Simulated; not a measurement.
# WCS2: the cost of one run

Method: DFT PBE+D3(BJ), scalar-relativistic, plane waves, PAW.

24 further runs of the same task are left out: 24 set aside as unsound or not needed.

## 1. Starting point

It takes space group P3m1 (No. 156, trigonal). Conventional cell: a = 3.160 Å, b = 3.160 Å, c = 20.152 Å, α = 90.00°, β = 90.00°, γ = 120.00°. Around S (site symmetry 3m) lie 3 W at 2.41 Å. W (site symmetry 3m) has 6 S at 2.41 Å as nearest neighbours. C (site symmetry 3m) is surrounded by 1 S at 2.87 Å and 6 C at 3.16 Å.

Structure file:

```cif
data_structure
_symmetry_space_group_name_H-M 'P 1'
_symmetry_Int_Tables_number 1
_cell_length_a 3.1595
_cell_length_b 3.1595
_cell_length_c 20.1521
_cell_angle_alpha 90.000
_cell_angle_beta 90.000
_cell_angle_gamma 120.000
_cell_volume 174.22
loop_
_atom_site_label
_atom_site_type_symbol
_atom_site_fract_x
_atom_site_fract_y
_atom_site_fract_z
_atom_site_occupancy
S1 S 0.33333 0.66667 0.19849 1
W1 W 0.66667 0.33333 0.27670 1
S2 S 0.33333 0.66667 0.35491 1
C1 C 0.33333 0.66667 0.49732 1
```

This is the geometry of the first run shown, built on a cell relaxed beforehand with the same method.

## 2. What is varied

Atoms count from 1 in the order of the input.

C is moved along a line over the surface and along the normal, above a rigid substrate.

- position of C4 along the long diagonal of the hexagonal surface cell, from above S3: 9 values from 0.00 to 4.86 Å, periodic
- height of C4 above the plane of S3: 8 values from −0.30 to 3.57 Å

Nothing else is relaxed. Points are written as (first, second).

## 3. Point (0.00 Å, 2.87 Å)

A dipole layer in the vacuum cancels the field that periodic copies would set up if the slab's two faces differ.

The input, input.yaml:

```yaml
crystal:
  lattice:
    - [3.1595456749, 0.0, 0.0]
    - [-1.5797728375, 2.7362468188, 0.0]
    - [0.0, 0.0, 20.1521287294]
  atoms:
    - { symbol: S, position: [0.3333333333, 0.6666666667, 0.1984901969] }
    - { symbol: W, position: [0.6666666667, 0.3333333333, 0.2766985246] }
    - { symbol: S, position: [0.3333333333, 0.6666666667, 0.35490686] }
    - { symbol: C, position: [0.3333333333, 0.6666666667, 0.4973235763], spin: 2.0 }
basis:
  ecutwfc: 420
kpoints:
  mp_grid: { grid: [9, 9, 1] }
hamiltonian:
  xc: pbe
  pseudopotentials: { kind: paw, paw: { folder: soft_1 } }
  dispersion: d3bj
scf:
  occupations: { method: gaussian, width: 0.05 }
output:
  forces: true
  eigenvalues: true
  populations: true
magnetization:
  spin_polarized: true
efield:
  axis: 3
  dipole_correction: true
  ramp_width: 0.04
```

On the command line:

```bash
dft run input.yaml --threads 1 --pin off --max-ram 3072MiB --backend cpu --events-out ev --progress --plain --runs-dir out
```

**Question.** How long does this run take on 1 thread of AMD EPYC 7R43 (Zen 3), shared host, and how much memory does it need?

About 13 s, with a peak of 0.46 GiB.
